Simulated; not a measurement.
# Mg2I: one candidate of a structure search, part 2 of 2

The task: take a trial cell of Mg2I to zero force and stress.

DFT PBE, scalar-relativistic, plane waves, PAW. Earlier steps stand in the parts before.

## (4) Coarse relaxation, continued

The end of the coarse run is made exact in the group found at a tolerance of 0.06 Å and reduced to its primitive cell.

The input, input.yaml:

```yaml
crystal:
  lattice:
    - [6.15972324, 0.0, 0.0]
    - [0.0, 6.15972324, 0.0]
    - [0.0, 0.0, 3.6553543414]
  atoms:
    - { symbol: Mg, position: [0.0, 0.5, 0.0] }
    - { symbol: Mg, position: [0.5, 0.0, 0.0] }
    - { symbol: I, position: [0.5, 0.5, 0.0] }
basis:
  ecutwfc: 420
kpoints:
  mp_grid: { grid: [4, 4, 6] }
hamiltonian:
  xc: pbe
scf:
  occupations: { method: gaussian, width: 0.1 }
  lower_state_search: "off"
output:
  forces: true
  stress: true
  eigenvalues: true
relax:
  adjacent_minimum: "off"
  f_tol: 0.04
  max_steps: 70
  cell: { stress_tol: 0.4 }
```

Run with:

```
$ dft run input.yaml --threads 1 --pin off --max-ram 2048MiB --backend cpu --events-out ev --progress --plain --runs-dir out
```

Standard output, shortened:

```text
Warning: RAYON_NUM_THREADS=1 ignored (pool sized by the plan → 1); use --threads N
[...]
Pseudopotentials: kind: paw
Pseudopotential: Mg, paw, valence charge 10, recommended cutoff 420 eV (normal), Mg.paw
Pseudopotential: I, paw, valence charge 17, recommended cutoff 420 eV (normal), I.paw
Functional definition: PBE
[...]
Crystal: 3 atoms, lattice volume = 138.692 Å³
Basis set: ecut = 420 eV, 2673 PW (Γ), exchange–correlation on 90×90×50 points (8 copies of the dense FFT grid, shifted against one another)
Bands: 23, of which v1, the nominal top of the filled ones, is band 19 counted from 1 (18 counted from 0)
Symmetry: 16 space group operations
Space group: P4/mmm (ITA 123), of the structure as read, at distance tolerance 5.2e-5 Å
k-points: 24 of 96
[...]
SCF iter   1: F=—  HF=-11359.507296 eV  |F-HF|=—  |Δ(HF+E_count)|=         —  Δρ=2.15e-3  dr2=1.74e-2  ethr=1.77e-3  ⟨swp⟩=7.2  Hψ=2883  notcnv=0
[...]
Fermi energy:    2.924369 eV
[...]
--- Forces (eV/Å), atoms counted from 1 ---
  atom   1  Mg     0.00000000     0.00000000    -0.00000000
  atom   2  Mg    -0.00000000    -0.00000000    -0.00000000
  atom   3  I     -0.00000000    -0.00000000    -0.00000000
[...]
--- Stress (GPa, compression-positive) ---
        0.145760      -0.000000      -0.000000
       -0.000000       0.145760      -0.000000
       -0.000000      -0.000000      -0.331116
  P = ⅓ Tr σ = -0.0132 GPa (-0.132 kbar)
--- Band table (eV; the first three rows and the last of 24) ---
[... band rows left out ...]
[...]
--- Relaxed structure (1 steps of the walk, 1 accepted, 1 SCFs on fresh bases) ---
  F+E_penalty+E_count = -11359.50707533 eV   max|allowed force component| = 2.932e-29 eV/Å   (the final SCF, on the basis selected at the relaxed cell)
  cell:  # Å, volume = 138.6922 Å³
    - [6.15972324, 0.0, 0.0]
    - [0.0, 6.15972324, 0.0]
    - [0.0, 0.0, 3.6553543414]
  atoms:
    - { symbol: Mg, position: [0.0, 0.5, 0.0] }
    - { symbol: Mg, position: [0.5, 0.0, 0.0] }
    - { symbol: I, position: [0.5, 0.5, 0.0] }
```

Wall time 4.8 s (1 thread of Intel Xeon 6975P-C (Granite Rapids), shared host); peak memory 0.57 GiB.

The steps of the relaxation:

| step | E - E(step 1) (eV/cell) | largest force component (eV/Å) | pressure (GPa) | volume (Å³) |
| --- | --- | --- | --- | --- |
| 1 | 0.0000 | 0.0000 | -0.01 | 138.69 |
| 2 | 0.0000 | 0.0000 | -0.01 | 138.69 |

Step 1 is the start. Step 2 repeats the geometry before it on a plane-wave basis chosen anew for that cell, so its energy need not be comparable with the rows above.

|  | before | after | change |
| --- | --- | --- | --- |
| a (Å) | 6.160 | 6.160 | 0.0 % |
| b (Å) | 6.160 | 6.160 | 0.0 % |
| c (Å) | 3.655 | 3.655 | 0.0 % |
| volume (Å³/atom) | 46.23 | 46.23 | 0.0 % |
| shortest distance (Å) | 3.080 | 3.080 | 0.0 % |
| space group (0.01 Å) | P4/mmm | P4/mmm | same |

The run keeps the 16 symmetry operations of the start, so it could not have lowered the symmetry.

## (5) Relaxation on the finer mesh

The end of the coarse run is made exact in the group found at a tolerance of 0.06 Å and reduced to its primitive cell.

Changes to input.yaml since step 4:

```diff
@@ -12,3 +12,3 @@
 kpoints:
-  mp_grid: { grid: [4, 4, 6] }
+  mp_grid: { grid: [8, 8, 12] }
 hamiltonian:
@@ -17,3 +17,2 @@
   occupations: { method: gaussian, width: 0.1 }
-  lower_state_search: "off"
 output:
@@ -24,4 +23,4 @@
   adjacent_minimum: "off"
-  f_tol: 0.04
-  max_steps: 70
-  cell: { stress_tol: 0.4 }
+  f_tol: 0.01
+  max_steps: 80
+  cell: { stress_tol: 0.05 }
```

Run with:

```
$ dft run input.yaml --threads 1 --pin off --max-ram 2048MiB --backend cpu --events-out ev --progress --plain --runs-dir out
```

Standard output:

```text
Warning: RAYON_NUM_THREADS=1 ignored (pool sized by the plan → 1); use --threads N
[... 9 set-up lines as earlier in the session ...]
Crystal: 3 atoms, lattice volume = 138.692 Å³
Basis set: ecut = 420 eV, 2673 PW (Γ), exchange–correlation on 90×90×50 points (8 copies of the dense FFT grid, shifted against one another)
Bands: 23, of which v1, the nominal top of the filled ones, is band 19 counted from 1 (18 counted from 0)
[... 2 set-up lines as earlier in the session ...]
k-points: 105 of 768
[... 8 set-up lines as earlier in the session ...]
SCF iter   1: F=—  HF=-11359.493044 eV  |F-HF|=—  |Δ(HF+E_count)|=         —  Δρ=2.10e-3  dr2=1.84e-2  ethr=1.77e-3  ⟨swp⟩=7.1  Hψ=12841  notcnv=0
preconditioner: auto → LDOS  [metal: Δε(μ)=0.020 eV  Ē_g=5.235 eV  σ=0.100 eV  W_gap=0.11  n_scr=22 (ndim 8)  ℏωp=9.5 eV  f_vac=0.157  D(μ)=2.05/eV (n_scr^D=8)  β→1.0]
SCF iter   2: F=—  HF=-11359.493322 eV  |F-HF|=—  |Δ(HF+E_count)|=   2.78e-4  Δρ=7.64e-4  dr2=3.49e-3  ethr=4.98e-5  ⟨swp⟩=2.0  Hψ=3832  notcnv=0
SCF iter   3: F=—  HF=-11359.493421 eV  |F-HF|=—  |Δ(HF+E_count)|=   9.96e-5  Δρ=3.89e-4  dr2=4.01e-4  ethr=9.44e-6  ⟨swp⟩=2.0  Hψ=2974  notcnv=0  defer=1
SCF iter   4: F=—  HF=-11359.493387 eV  |F-HF|=—  |Δ(HF+E_count)|=   3.44e-5  Δρ=9.53e-5  dr2=2.46e-5  ethr=1.08e-6  ⟨swp⟩=2.0  Hψ=4145  notcnv=0  defer=1
SCF iter   5: F=—  HF=-11359.493396 eV  |F-HF|=—  |Δ(HF+E_count)|=   8.74e-6  Δρ=3.81e-5  dr2=1.73e-6  ethr=6.66e-8  ⟨swp⟩=2.0  Hψ=4170  notcnv=0  defer=1
SCF iter   6: F=—  HF=-11359.493396 eV  |F-HF|=—  |Δ(HF+E_count)|=   2.51e-7  Δρ=7.80e-6  dr2=1.07e-7  ethr=4.66e-9  ⟨swp⟩=2.0  Hψ=4151  notcnv=0  defer=1
SCF iter   7: F=-11359.493396 eV  HF=-11359.493396 eV  |F-HF|=2.35e-9  |Δ(HF+E_count)|=   1.69e-7  Δρ=1.16e-6  dr2=3.32e-9  ethr=2.70e-10  ⟨swp⟩=7.5  Hψ=10425  notcnv=0
SCF 1 converged in 7 iterations: F = -11359.493396 eV  dr2 = 3.32e-9
relax step   1: F+E_penalty+E_count = -11359.49339622 eV  Δ(F+E_penalty+E_count) = +0.000e0 eV  max|allowed force component| = 3.576e-29 eV/Å  Δτ_max = 0.0000 Å  P = +0.021 GPa  Ω = 138.692 Å³  (7 SCF iters, dr2 threshold 1.00e-7 eV, accepted)
Crystal: 3 atoms, lattice volume = 138.560 Å³
Basis set: ecut = 420 eV, 2681 PW (Γ), exchange–correlation on 90×90×50 points (8 copies of the dense FFT grid, shifted against one another)
[... 2 set-up lines as earlier in the session ...]
iter 1 solved again at ethr=6.20e-7 eV; its pass at ethr=3.10e-3 eV (dr2=2.30e-4 eV) is discarded
SCF iter   1: F=—  HF=-11359.496853 eV  |F-HF|=—  |Δ(HF+E_count)|=         —  Δρ=2.72e-4  dr2=2.77e-4  ethr=6.20e-7  ⟨swp⟩=3.1  Hψ=14460  notcnv=0
preconditioner: auto → LDOS  [metal: Δε(μ)=0.017 eV  Ē_g=5.246 eV  σ=0.100 eV  W_gap=0.10  n_scr=22 (ndim 8)  ℏωp=9.5 eV  f_vac=0.125  D(μ)=2.03/eV (n_scr^D=8)  β→1.0]
SCF iter   2: F=—  HF=-11359.496784 eV  |F-HF|=—  |Δ(HF+E_count)|=   6.86e-5  Δρ=7.13e-5  dr2=2.68e-5  ethr=6.20e-7  ⟨swp⟩=2.0  Hψ=2758  notcnv=0
SCF iter   3: F=—  HF=-11359.496784 eV  |F-HF|=—  |Δ(HF+E_count)|=   2.72e-7  Δρ=2.36e-5  dr2=2.93e-6  ethr=7.25e-8  ⟨swp⟩=1.9  Hψ=2890  notcnv=0
SCF iter   4: F=-11359.496784 eV  HF=-11359.496784 eV  |F-HF|=1.02e-7  |Δ(HF+E_count)|=   1.33e-7  Δρ=1.01e-5  dr2=2.15e-7  ethr=8.11e-10  ⟨swp⟩=5.8  Hψ=12145  notcnv=0
SCF 2 converged in 4 iterations: F = -11359.496784 eV  dr2 = 2.15e-7
relax step   2: F+E_penalty+E_count = -11359.49678358 eV  Δ(F+E_penalty+E_count) = -3.387e-3 eV  max|allowed force component| = 4.306e-30 eV/Å  Δτ_max = 0.0000 Å  P = +0.026 GPa  Ω = 138.560 Å³  energy of the carried Pulay correction = +2.153e-6 eV  (4 SCF iters, dr2 threshold 3.00e-7 eV, accepted)
Crystal: 3 atoms, lattice volume = 138.608 Å³
Basis set: ecut = 420 eV, 2663 PW (Γ), exchange–correlation on 90×90×50 points (8 copies of the dense FFT grid, shifted against one another)
iter 1 solved again at ethr=3.23e-6 eV; its pass at ethr=3.10e-3 eV (dr2=1.19e-3 eV) is discarded
SCF iter   1: F=—  HF=-11359.499514 eV  |F-HF|=—  |Δ(HF+E_count)|=         —  Δρ=5.46e-4  dr2=1.24e-3  ethr=3.23e-6  ⟨swp⟩=2.1  Hψ=14994  notcnv=0
preconditioner: auto → LDOS  [metal: Δε(μ)=0.017 eV  Ē_g=5.209 eV  σ=0.100 eV  W_gap=0.10  n_scr=22 (ndim 8)  ℏωp=9.5 eV  f_vac=0.132  D(μ)=2.01/eV (n_scr^D=8)  β→1.0]
SCF iter   2: F=—  HF=-11359.499224 eV  |F-HF|=—  |Δ(HF+E_count)|=   2.90e-4  Δρ=1.49e-4  dr2=1.26e-4  ethr=3.23e-6  ⟨swp⟩=2.0  Hψ=2728  notcnv=0
SCF iter   3: F=—  HF=-11359.499195 eV  |F-HF|=—  |Δ(HF+E_count)|=   2.87e-5  Δρ=4.97e-5  dr2=1.23e-5  ethr=3.40e-7  ⟨swp⟩=2.0  Hψ=2786  notcnv=0
SCF iter   4: F=—  HF=-11359.499195 eV  |F-HF|=—  |Δ(HF+E_count)|=   5.47e-7  Δρ=2.27e-5  dr2=9.19e-7  ethr=3.33e-8  ⟨swp⟩=2.6  Hψ=4315  notcnv=0
SCF iter   5: F=-11359.499195 eV  HF=-11359.499195 eV  |F-HF|=3.16e-8  |Δ(HF+E_count)|=   2.43e-7  Δρ=5.10e-6  dr2=4.48e-8  ethr=5.76e-10  ⟨swp⟩=7.8  Hψ=10933  notcnv=0
SCF 3 converged in 5 iterations: F = -11359.499195 eV  dr2 = 4.48e-8
relax step   3: F+E_penalty+E_count = -11359.49919464 eV  Δ(F+E_penalty+E_count) = -2.411e-3 eV  max|allowed force component| = 9.466e-30 eV/Å  Δτ_max = 0.0000 Å  P = +0.034 GPa  Ω = 138.608 Å³  energy of the carried Pulay correction = -4.653e-6 eV  (5 SCF iters, dr2 threshold 2.13e-7 eV, accepted)
Crystal: 3 atoms, lattice volume = 139.054 Å³
iter 1 solved again at ethr=1.58e-7 eV; its pass at ethr=3.10e-3 eV (dr2=5.86e-5 eV) is discarded
SCF iter   1: F=—  HF=-11359.499278 eV  |F-HF|=—  |Δ(HF+E_count)|=         —  Δρ=1.10e-4  dr2=6.08e-5  ethr=1.58e-7  ⟨swp⟩=2.0  Hψ=13263  notcnv=0
preconditioner: auto → LDOS  [metal: Δε(μ)=0.018 eV  Ē_g=5.192 eV  σ=0.100 eV  W_gap=0.10  n_scr=22 (ndim 8)  ℏωp=9.4 eV  f_vac=0.135  D(μ)=2.00/eV (n_scr^D=8)  β→1.0]
SCF iter   2: F=—  HF=-11359.499242 eV  |F-HF|=—  |Δ(HF+E_count)|=   3.63e-5  Δρ=5.03e-5  dr2=6.88e-6  ethr=1.58e-7  ⟨swp⟩=2.5  Hψ=3425  notcnv=0
SCF iter   3: F=—  HF=-11359.499238 eV  |F-HF|=—  |Δ(HF+E_count)|=   3.18e-6  Δρ=2.73e-5  dr2=2.04e-6  ethr=1.86e-8  ⟨swp⟩=2.0  Hψ=4312  notcnv=0
SCF iter   4: F=—  HF=-11359.499238 eV  |F-HF|=—  |Δ(HF+E_count)|=   8.53e-7  Δρ=4.49e-6  dr2=2.89e-8  ethr=5.51e-9  ⟨swp⟩=2.0  Hψ=4149  notcnv=0
SCF iter   5: F=-11359.499238 eV  HF=-11359.499238 eV  |F-HF|=1.34e-9  |Δ(HF+E_count)|=  5.78e-10  Δρ=1.04e-6  dr2=1.94e-9  ethr=2.09e-11  ⟨swp⟩=6.9  Hψ=10377  notcnv=0
SCF 4 converged in 5 iterations: F = -11359.499238 eV  dr2 = 1.94e-9
relax step   4: F+E_penalty+E_count = -11359.49923754 eV  Δ(F+E_penalty+E_count) = -4.290e-5 eV  max|allowed force component| = 1.008e-28 eV/Å  Δτ_max = 0.0000 Å  P = +0.002 GPa  Ω = 139.054 Å³  energy of the carried Pulay correction = -2.078e-5 eV  (5 SCF iters, dr2 threshold 7.75e-9 eV, accepted)
Initial wavefunctions: pseudopotential atomic-orbital guess (no wavefunctions were taken with the density)
iter 1 solved again at ethr=2.89e-7 eV; its pass at ethr=3.10e-3 eV (dr2=1.07e-4 eV) is discarded
SCF iter   1: F=—  HF=-11359.495709 eV  |F-HF|=—  |Δ(HF+E_count)|=         —  Δρ=2.19e-4  dr2=1.33e-5  ethr=2.89e-7  ⟨swp⟩=3.5  Hψ=18659  notcnv=0
preconditioner: auto → LDOS  [metal: Δε(μ)=0.016 eV  Ē_g=5.189 eV  σ=0.100 eV  W_gap=0.09  n_scr=22 (ndim 8)  ℏωp=9.4 eV  f_vac=0.137  D(μ)=2.00/eV (n_scr^D=8)  β→1.0]
SCF iter   2: F=—  HF=-11359.499255 eV  |F-HF|=—  |Δ(HF+E_count)|=   3.55e-3  Δρ=2.38e-5  dr2=4.16e-6  ethr=3.60e-8  ⟨swp⟩=2.4  Hψ=2966  notcnv=0
SCF iter   3: F=—  HF=-11359.499246 eV  |F-HF|=—  |Δ(HF+E_count)|=   9.52e-6  Δρ=1.78e-5  dr2=1.48e-6  ethr=1.12e-8  ⟨swp⟩=1.8  Hψ=2575  notcnv=0
SCF iter   4: F=—  HF=-11359.499254 eV  |F-HF|=—  |Δ(HF+E_count)|=   8.34e-6  Δρ=4.92e-6  dr2=9.06e-8  ethr=4.00e-9  ⟨swp⟩=1.8  Hψ=2599  notcnv=0
SCF iter   5: F=—  HF=-11359.499255 eV  |F-HF|=—  |Δ(HF+E_count)|=   4.88e-7  Δρ=1.56e-6  dr2=4.46e-9  ethr=2.45e-10  ⟨swp⟩=2.0  Hψ=4155  notcnv=0
SCF iter   6: F=—  HF=-11359.499255 eV  |F-HF|=—  |Δ(HF+E_count)|=   7.29e-9  Δρ=4.43e-7  dr2=1.24e-9  ethr=1.21e-11  ⟨swp⟩=2.0  Hψ=4171  notcnv=0
SCF iter   7: F=-11359.499255 eV  HF=-11359.499255 eV  |F-HF|=3.64e-12  |Δ(HF+E_count)|=  1.06e-10  Δρ=6.37e-8  dr2=1.02e-11  ethr=1.00e-12  ⟨swp⟩=6.7  Hψ=13987  notcnv=0
SCF 5 converged in 7 iterations: F = -11359.499255 eV  dr2 = 1.02e-11
relax step   5: F+E_penalty+E_count = -11359.49925454 eV  Δ(F+E_penalty+E_count) = -1.700e-5 eV  max|allowed force component| = 6.745e-29 eV/Å  Δτ_max = 0.0000 Å  P = +0.002 GPa  Ω = 139.054 Å³  stress off target by 6.20e-3 GPa  SCF on the basis re-selected at this cell (its energy is not comparable with the rows above)  (7 SCF iters)
basis re-selected at this cell: Δ(F+E_penalty+E_count) = -1.700e-5 eV, ΔP = -0.000 GPa vs the last step (what re-selecting the basis moved, of the pressure what is left beyond the Pulay correction that the steps carried, after the strain that the cell walked since its last selection, with what the two solves' SCF thresholds leave and, on support functions, any second-order correction that the steps lacked; it is no measure of the basis error at this ecutwfc). This SCF's stress stands 6.20e-3 GPa from its target on what of the cell is left free (relax.cell.stress_tol is 5.00e-2 GPa) and its largest allowed force component is 6.74e-29 eV/Å (relax.f_tol is 1.00e-2 eV/Å): within both
SCF converged after 7 iterations
Free energy (F): -11359.499255 eV
Harris-Foulkes:  -11359.499255 eV  (|F-HF|=3.64e-12)
Internal energy: -11359.489244 eV  (E = F + TS)
E sigma→0 (E₀):  -11359.494249 eV
Entropy (-TS):   -0.010010 eV (-3.337 meV/atom)
Fermi energy:    2.850734 eV
--- Per-component energies (eV) ---
  E_band       = -1232.167886
  E_kinetic    = 335.875876
  E_local      = -6543.526695  (includes V_loc(G=0)·N_el)
  E_nonlocal   = 102.348362
  E_hartree    = 2774.204731
  E_xc         = -181.869251
  E_vxc        = -197.882219  (∫ρ·V_xc dr)
  E_paw        = -5403.272235  (= ΣΔE_a)
  E_vpaw       = -477.392603  (= ΣTr[D̂ρ^β])
  E_aug_tail   = -0.000011  (compensation charges beyond the density's cutoff)
  E_ewald      = -2443.250020
  E_smearing   = -0.010010  (= −TS)
  E_closure    = -0.000000  (closes the sum)
  Σ components = -11359.499255   (vs F -11359.499255, Δ=0.00e0)
--- Forces (eV/Å), atoms counted from 1 ---
  atom   1  Mg     0.00000000    -0.00000000     0.00000000
  atom   2  Mg    -0.00000000    -0.00000000     0.00000000
  atom   3  I      0.00000000     0.00000000     0.00000000
  max |Σ_I F_I| component: 2.48e-29 eV/Å
--- Stress (GPa, compression-positive) ---
        0.000265       0.000000      -0.000000
        0.000000       0.000265      -0.000000
       -0.000000      -0.000000       0.006196
  P = ⅓ Tr σ = 0.0022 GPa (0.022 kbar)
--- Band table (eV; the first three rows and the last of 105) ---
  k-point 0: bands = ["-74.0506", "-74.0506", "-42.6937", "-42.6921", "-42.5814", "-42.5814", "-42.5507", "-40.8370", "-40.8370", "-40.7970", "-40.7970", "-40.7955", "-40.7954", "-10.6495", "-1.3975", "-1.3975", "0.0154", "1.1316", "2.0816", "5.0213", "5.0213", "6.5120", "6.7303"]
  k-point 1: bands = ["-74.0506", "-74.0506", "-42.6937", "-42.6921", "-42.5815", "-42.5815", "-42.5503", "-40.8370", "-40.8370", "-40.7970", "-40.7970", "-40.7957", "-40.7957", "-10.6132", "-1.3539", "-1.3539", "0.0736", "1.2111", "1.7390", "5.0856", "5.0856", "6.5809", "6.8141"]
  k-point 2: bands = ["-74.0506", "-74.0506", "-42.6937", "-42.6921", "-42.5818", "-42.5818", "-42.5491", "-40.8369", "-40.8369", "-40.7969", "-40.7969", "-40.7964", "-40.7963", "-10.5110", "-1.2298", "-1.2298", "0.1659", "1.0533", "1.4490", "5.2735", "5.2735", "6.7844", "6.9998"]
  k-point 104: bands = ["-74.0505", "-74.0505", "-42.6937", "-42.6920", "-42.5829", "-42.5829", "-42.5444", "-40.8368", "-40.8366", "-40.7990", "-40.7990", "-40.7968", "-40.7964", "-10.0058", "-1.5222", "-0.9945", "-0.9945", "3.2022", "3.2022", "4.3603", "5.1248", "5.1248", "5.9508"]
--- Relaxed structure (4 steps of the walk, 4 accepted, 1 SCFs on fresh bases) ---
  F+E_penalty+E_count = -11359.49925454 eV   max|allowed force component| = 6.745e-29 eV/Å   (the final SCF, on the basis selected at the relaxed cell)
  cell:  # Å, volume = 139.0540 Å³
    - [6.221953180348321, -3.652620809077266e-34, 2.291870981956022e-34]
    - [-1.0528142332046238e-33, 6.221953180348321, -7.448481649883052e-34]
    - [6.800487345513714e-35, -4.420140106122406e-34, 3.5919490133818766]
  atoms:
    - { symbol: Mg, position: [-3.033013468486427e-36, 0.49999999999999994, -2.4011419048305898e-37] }
    - { symbol: Mg, position: [0.49999999999999994, -1.2213477054307235e-37, 1.7151013605932326e-37] }
    - { symbol: I, position: [0.49999999999999994, 0.49999999999999994, 6.860405442373572e-38] }
```

It took 47 s on 1 thread of Intel Xeon 6975P-C (Granite Rapids), shared host; peak memory 0.72 GiB.

The steps of the relaxation:

| step | E - E(step 1) (eV/cell) | largest force component (eV/Å) | pressure (GPa) | volume (Å³) |
| --- | --- | --- | --- | --- |
| 1 | 0.0000 | 0.0000 | 0.02 | 138.69 |
| 2 | -0.0034 | 0.0000 | 0.03 | 138.56 |
| 3 | -0.0058 | 0.0000 | 0.03 | 138.61 |
| 4 | -0.0058 | 0.0000 | 0.00 | 139.05 |
| 5 | -0.0059 | 0.0000 | 0.00 | 139.05 |

Step 1 is the start. Step 5 repeats the geometry before it on a plane-wave basis chosen anew for that cell, so its energy need not be comparable with the rows above.

|  | before | after | change |
| --- | --- | --- | --- |
| a (Å) | 6.160 | 6.222 | +1.0 % |
| b (Å) | 6.160 | 6.222 | +1.0 % |
| c (Å) | 3.655 | 3.592 | -1.7 % |
| volume (Å³/atom) | 46.23 | 46.35 | +0.3 % |
| shortest distance (Å) | 3.080 | 3.111 | +1.0 % |
| space group (0.01 Å) | P4/mmm | P4/mmm | same |

The run keeps the 16 symmetry operations of the start, so it could not have lowered the symmetry.

## (6) Results

What follows sums up all 2 parts. Changes of volume or cell count from the first structure of part 1.

| quantity | value |
| --- | --- |
| symmetry at the end (tolerance 0.05 Å) | space group P4/mmm (No. 123) |
| conventional cell | a = 6.222 Å, b = 6.222 Å, c = 3.592 Å, α = 90.00°, β = 90.00°, γ = 90.00° |
| volume | 46.35 Å³/atom |
| energy over the elements | +0.34 eV/atom |
| gap on the mesh | none (metal) |

In words: The space group P4/mmm (No. 123) is kept, and the volume per atom grows by 66.5 % from the first guess. The formation energy is positive, so the separate elements lie lower. No finished test with a distortion of lower symmetry is shown, so the end may be a saddle point. Spin-orbit coupling is left out for I. Spin polarisation is off in the runs that give these values; a magnetic solution could lie lower. 
